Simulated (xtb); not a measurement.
# A workflow on C2H8NSi (SMILES [CH2]CN[SiH3])

We compute a geometry optimisation (doublet C2H8NSi, GFN1-xTB), then a structure relaxation (singlet BNH2ClF, GFN1-xTB), then a geometry optimisation (doublet C2H10BClFN2Si, GFN1-xTB) of C2H8NSi and its partners. 

The results are computed with xtb 6.7.1 later snapshot.

**1. The structure to begin with**

The species is C2H8NSi (12 atoms), meant as a doublet with charge 0. SMILES: `[CH2]CN[SiH3]`. Geometry: relaxed at GFN2-xTB. This is one conformer, not always the lowest. The run starts from this shape.

Bond lengths: C1–C2 1.469 Å, C2–N3 1.442 Å, N3–Si4 1.716 Å, C1–H5 1.071 Å, C1–H6 1.072 Å, C2–H7 1.104 Å, C2–H8 1.106 Å, N3–H9 1.008 Å, Si4–H10 1.473 Å, Si4–H11 1.460 Å, Si4–H12 1.464 Å. Some angles: C1–C2–N3 112.6°, C2–N3–Si4 124.1°, C1–C2–H7 111.1°, C1–C2–H8 109.5°, N3–C2–H7 106.6°, N3–C2–H8 111.6°, C2–C1–H5 120.5°, C2–C1–H6 120.0°, C2–N3–H9 111.8°, Si4–N3–H9 119.4°.

**2. A structure relaxation at GFN1-xTB (run 1)**

Contents of struc.xyz:

```xyz
12

C     -1.50714     1.44416     0.24084
C     -0.88058     0.20259    -0.23384
N      0.34539    -0.10070     0.46285
Si     1.61165    -1.05549    -0.19147
H     -2.54606     1.63283     0.06098
H     -0.92366     2.17068     0.76990
H     -0.62572     0.27145    -1.30539
H     -1.60716    -0.62846    -0.16137
H      0.23003    -0.04854     1.46329
H      1.24116    -2.45259    -0.47784
H      2.65985    -1.01519     0.82419
H      2.00223    -0.42074    -1.45214
```

Run with:

```sh
$ xtb --opt tight --chrg 0 -u 1 --gfn 1 -- struc.xyz > run.log 2> xtb.err
```

Log:

```text
* xtb version 6.7.1
   ID    Z sym.   atoms
    1    6 C      1, 2
    2    7 N      3
    3   14 Si     4
    4    1 H      5-12

           -------------------------------------------------
          |                Calculation Setup                |
           -------------------------------------------------

          program call               : xtb --opt tight --chrg 0 -u 1 --gfn 1 -- struc.xyz
          coordinate file            : struc.xyz
          omp threads                :                     1

           -------------------------------------------------
          |                 G F N 1 - x T B                 |
           -------------------------------------------------

      * Hamiltonian:
        H0-scaling (s, p, d)           1.850000    2.250000    2.000000
        zeta-weighting                 0.000000
      * Dispersion:
        s8                             2.400000
        a1                             0.630000
        a2                             5.000000
        s9                             0.000000
      * Repulsion:
        kExp                           1.500000
        rExp                           1.000000
      * Coulomb:
        alpha                          2.000000
        third order                    atomic
        anisotropic                    false
      * Halogen bond correction:
        rad-scale                      1.300000
        damping                        0.440000

          ...................................................
          :                      SETUP                      :
          :.................................................:
          :  # basis functions                  38          :
          :  # atomic orbitals                  37          :
          :  # shells                           25          :
          :  # electrons                        25          :
          :  # halogen bonds                     0          :
          :  max. iterations                   250          :
          :  Hamiltonian                  GFN1-xTB          :
          :  restarted?                      false          :
          :  GBSA solvation                  false          :
          :  PC potential                    false          :
          :  electronic temp.          300.0000000     K    :
          :  accuracy                    1.0000000          :
          :  -> integral cutoff          0.2500000E+02      :
          :  -> integral neglect         0.1000000E-07      :
          :  -> SCF convergence          0.1000000E-05 Eh   :
          :  -> wf. convergence          0.2000000E-04 e    :
          :  Broyden damping             0.4000000          :
          :  net charge                          0          :
          :  unpaired electrons                  1          :
          ...................................................

 iter      E             dE          RMSdq      gap      omega  full diag
   1    -13.6648044 -0.136648E+02  0.705E+00    3.71       0.0  T
   2    -13.6976378 -0.328333E-01  0.424E+00    4.23       1.0  T
   3    -13.6972429  0.394897E-03  0.688E-01    4.19       1.0  T
[... 6 lines of this table left out ...]
  10    -13.6997739 -0.457341E-10  0.203E-05    4.32    1422.2  T

   *** convergence criteria satisfied after 10 iterations ***

         #    Occupation            Energy/Eh            Energy/eV
      -------------------------------------------------------------
         1        2.0000           -0.7516385             -20.4531
       ...           ...                  ...                  ...
         7        2.0000           -0.5269108             -14.3380
         8        2.0000           -0.4997631             -13.5992
         9        2.0000           -0.4732217             -12.8770
[... 8 lines of this table left out ...]
        18                         -0.1026257              -2.7926
       ...                                ...                  ...
        37                          1.3861698              37.7196
      -------------------------------------------------------------
                  HL-Gap            0.1586347 Eh            4.3167 eV
             Fermi-level           -0.3222357 Eh           -8.7685 eV

 SCC (total)                   0 d,  0 h,  0 min,  0.008 sec
 SCC setup                      ...        0 min,  0.000 sec (  0.931%)
 Dispersion                     ...        0 min,  0.000 sec (  0.407%)
 classical contributions        ...        0 min,  0.000 sec (  0.112%)
 integral evaluation            ...        0 min,  0.002 sec ( 22.112%)
 iterations                     ...        0 min,  0.003 sec ( 32.623%)
 molecular gradient             ...        0 min,  0.003 sec ( 41.461%)
 printout                       ...        0 min,  0.000 sec (  2.184%)

[... 35 lines left out ...]
          :   energy convergence         0.1000000E-05 Eh   :
[... 27 lines left out ...]
 * total energy  :   -13.5448538 Eh     change       -0.2772893E-11 Eh
[... 37 lines left out ...]
 * total energy  :   -13.5473013 Eh     change       -0.7409140E-03 Eh
[... 34 lines left out ...]
 * total energy  :   -13.5476232 Eh     change       -0.1516497E-03 Eh
[... 35 lines left out ...]
 * total energy  :   -13.5477482 Eh     change       -0.6139829E-04 Eh
[... 35 lines left out ...]
 * total energy  :   -13.5478963 Eh     change       -0.7709254E-04 Eh
[... 34 lines left out ...]
 * total energy  :   -13.5480076 Eh     change       -0.4354410E-04 Eh
[... 33 lines left out ...]
 * total energy  :   -13.5480480 Eh     change       -0.1583272E-04 Eh
[... 33 lines left out ...]
 * total energy  :   -13.5480838 Eh     change       -0.2721105E-04 Eh
[... 34 lines left out ...]
 * total energy  :   -13.5481278 Eh     change       -0.2368508E-04 Eh
[... 34 lines left out ...]
 * total energy  :   -13.5481858 Eh     change       -0.2392968E-04 Eh
[... 46 lines left out ...]
 * total energy  :   -13.5482431 Eh     change       -0.1720932E-04 Eh
[... 34 lines left out ...]
 * total energy  :   -13.5482783 Eh     change       -0.1479060E-04 Eh
[... 34 lines left out ...]
 * total energy  :   -13.5482974 Eh     change       -0.1160314E-04 Eh
[... 33 lines left out ...]
 * total energy  :   -13.5483181 Eh     change       -0.1251722E-04 Eh
[... 35 lines left out ...]
 * total energy  :   -13.5483564 Eh     change       -0.1859108E-04 Eh
[... 34 lines left out ...]
 * total energy  :   -13.5483936 Eh     change       -0.2558745E-04 Eh
[... 35 lines left out ...]
 * total energy  :   -13.5483835 Eh     change        0.3477368E-04 Eh
[... 36 lines left out ...]
 * total energy  :   -13.5484595 Eh     change       -0.9881772E-05 Eh
[... 35 lines left out ...]
 * total energy  :   -13.5484746 Eh     change       -0.1321183E-04 Eh
[... 35 lines left out ...]
 * total energy  :   -13.5484909 Eh     change       -0.5320629E-05 Eh
[... 34 lines left out ...]
 * total energy  :   -13.5485195 Eh     change       -0.9808289E-05 Eh
[... 45 lines left out ...]
 * total energy  :   -13.5485382 Eh     change       -0.6272200E-05 Eh
[... 33 lines left out ...]
 * total energy  :   -13.5485585 Eh     change       -0.1356436E-04 Eh
[... 34 lines left out ...]
 * total energy  :   -13.5485972 Eh     change       -0.1053086E-04 Eh
[... 35 lines left out ...]
 * total energy  :   -13.5486147 Eh     change       -0.2507248E-05 Eh
[... 32 lines left out ...]
 * total energy  :   -13.5486232 Eh     change       -0.3516325E-05 Eh
[... 33 lines left out ...]
 * total energy  :   -13.5486290 Eh     change       -0.2067098E-05 Eh
[... 32 lines left out ...]
 * total energy  :   -13.5486317 Eh     change       -0.1140828E-05 Eh
[... 21 lines left out ...]
   *** GEOMETRY OPTIMIZATION CONVERGED AFTER 56 ITERATIONS ***
[... 18 lines left out ...]
 final structure:
[... 58 lines left out ...]
          :  -> SCF convergence          0.1000000E-05 Eh   :
[... 11 lines left out ...]
   *** convergence criteria satisfied after 3 iterations ***
[... 16 lines left out ...]
 SCC (total)                   0 d,  0 h,  0 min,  0.006 sec
 SCC setup                      ...        0 min,  0.000 sec (  0.970%)
 Dispersion                     ...        0 min,  0.000 sec (  0.406%)
 classical contributions        ...        0 min,  0.000 sec (  0.157%)
 integral evaluation            ...        0 min,  0.002 sec ( 28.515%)
 iterations                     ...        0 min,  0.001 sec ( 12.060%)
 molecular gradient             ...        0 min,  0.003 sec ( 55.034%)
 printout                       ...        0 min,  0.000 sec (  2.636%)

         :::::::::::::::::::::::::::::::::::::::::::::::::::::
         ::                     SUMMARY                     ::
         :::::::::::::::::::::::::::::::::::::::::::::::::::::
         :: total energy             -13.548632487200 Eh    ::
         :: gradient norm              0.000185526327 Eh/a0 ::
         :: HOMO-LUMO gap              4.519707613398 eV    ::
         ::.................................................::
         :: SCC energy               -13.701547237775 Eh    ::
         :: -> electrostatic           0.017184464308 Eh    ::
         :: repulsion energy           0.156676697480 Eh    ::
         :: dispersion energy         -0.003761946904 Eh    ::
         :: halogen bond corr.         0.000000000000 Eh    ::
         :: add. restraining           0.000000000000 Eh    ::
         :: total charge               0.000000000000 e     ::
         :::::::::::::::::::::::::::::::::::::::::::::::::::::

           -------------------------------------------------
          |                Property Printout                |
           -------------------------------------------------

    * Orbital Energies and Occupations

         #    Occupation            Energy/Eh            Energy/eV
      -------------------------------------------------------------
         1        2.0000           -0.7501179             -20.4117
         2        2.0000           -0.6421168             -17.4729
         3        2.0000           -0.6095157             -16.5858
[... 20 lines of this table left out ...]
        24                         -0.0372739              -1.0143
       ...                                ...                  ...
        37                          1.4446616              39.3112
      -------------------------------------------------------------
                  HL-Gap            0.1660962 Eh            4.5197 eV
             Fermi-level           -0.3263706 Eh           -8.8810 eV

  Mulliken/CM5 charges         n(s)   n(p)   n(d)
     1     -0.11919 -0.21998   1.079  3.041  0.000
     2      0.11078  0.05964   1.004  2.885  0.000
     3     -0.39583 -0.71252   1.454  3.942  0.000
[... 8 lines of this table left out ...]
    12     -0.07479  0.01473   1.075  0.000  0.000

Wiberg/Mayer (AO) data.
largest (>0.10) Wiberg bond orders for each atom

 ---------------------------------------------------------------------------
     #   Z sym  total        # sym  WBO       # sym  WBO       # sym  WBO
 ---------------------------------------------------------------------------
     1   6      3.227 --     2      1.083     5      0.988     6      0.986
                             3      0.108
     2   6      3.968 --     1      1.083     8      0.980     7      0.960
                             3      0.889
     3   7      3.276 --     4      1.327     9      0.911     2      0.889
                             1      0.108
     4  14      4.278 --     3      1.327    10      0.944    11      0.942
                            12      0.942
     5   1      1.005 --     1      0.988
     6   1      1.005 --     1      0.986
     7   1      1.011 --     2      0.960
[... 4 lines of this table left out ...]
    12   1      0.990 --     4      0.942
 ---------------------------------------------------------------------------

Topologies differ in total number of bonds
Writing topology from bond orders to xtbtopo.mol

 dipole moment from electron density (au)
     X       Y       Z
  -0.3468   0.1590   0.3841  total (Debye):    1.376

           -------------------------------------------------
          |                Geometry Summary                 |
           -------------------------------------------------

      molecular mass/u    :       74.1771997
   center of mass at/Å    :        0.2622921      -0.1712967       0.0077462
  moments of inertia/u·Å² :        0.3034186E+02   0.1818277E+03   0.1876083E+03
rotational constants/cm⁻¹ :        0.5555900E+00   0.9271214E-01   0.8985549E-01

 * 10 selected distances

     #   Z          #   Z                                           value/Å
     1   6          2   6                                         1.4738943
     3   7          4  14                                         1.7178207 (max)
     1   6          5   1                                         1.0789335
     1   6          6   1                                         1.0794929
     2   6          7   1                                         1.0966422
     2   6          8   1                                         1.0949675
     3   7          9   1                                         1.0126945 (min)
     4  14         10   1                                         1.4492257
     4  14         11   1                                         1.4465817
     4  14         12   1                                         1.4523890

 * 5 distinct bonds (by element types)

   Z      Z             #   av. dist./Å        max./Å        min./Å
   1 H    6 C           4     1.0875090     1.0966422     1.0789335
   6 C    6 C           1     1.4738943     1.4738943     1.4738943
   1 H    7 N           1     1.0126945     1.0126945     1.0126945
   1 H   14 Si          3     1.4493988     1.4523890     1.4465817
   7 N   14 Si          1     1.7178207     1.7178207     1.7178207

optimized geometry written to: xtbopt.xyz

           -------------------------------------------------
          | TOTAL ENERGY              -13.548632487200 Eh   |
          | GRADIENT NORM               0.000185526327 Eh/α |
          | HOMO-LUMO GAP               4.519707613398 eV   |
           -------------------------------------------------

------------------------------------------------------------------------
------------------------------------------------------------------------
 total:
 * wall-time:     0 d,  0 h,  0 min,  0.401 sec
 *  cpu-time:     0 d,  0 h,  0 min,  0.400 sec
 * ratio c/w:     0.999 speedup
 SCF:
 * wall-time:     0 d,  0 h,  0 min,  0.008 sec
 *  cpu-time:     0 d,  0 h,  0 min,  0.008 sec
 * ratio c/w:     1.000 speedup
 ANC optimizer:
 * wall-time:     0 d,  0 h,  0 min,  0.387 sec
 *  cpu-time:     0 d,  0 h,  0 min,  0.386 sec
 * ratio c/w:     0.999 speedup
```

Standard error:

```text
normal termination of xtb
```

Wall time 0.41 s (1 thread of Arm Neoverse V1, shared host).

Steps, from the record of the run:

```
step  energy from the first frame kept (eV)
   0                                 0.0000
   3                                -0.0712
   6                                -0.0788
   9                                -0.0846
  12                                -0.0869
  15                                -0.0884
  18                                -0.0907
  21                                -0.0928
  24                                -0.0937
  27                                -0.0948
  30                                -0.0963
  33                                -0.0978
  36                                -0.0985
  39                                -0.0995
  42                                -0.1003
  45                                -0.1016
  48                                -0.1023
  51                                -0.1027
  54                                -0.1028
  55                                -0.1028
```

After the run. Bond lengths: C1–C2 1.474 Å, C2–N3 1.496 Å, N3–Si4 1.718 Å, C1–H5 1.079 Å, C1–H6 1.079 Å, C2–H7 1.097 Å, C2–H8 1.095 Å, N3–H9 1.013 Å, Si4–H10 1.449 Å, Si4–H11 1.447 Å, Si4–H12 1.452 Å. Some angles: C1–C2–N3 108.1°, C2–N3–Si4 126.9°, C1–C2–H7 111.6°, C1–C2–H8 111.8°, N3–C2–H7 107.6°, N3–C2–H8 108.8°, C2–C1–H5 120.2°, C2–C1–H6 118.9°, C2–N3–H9 107.7°, Si4–N3–H9 124.3°.

(Continued in part 2 of 3.)
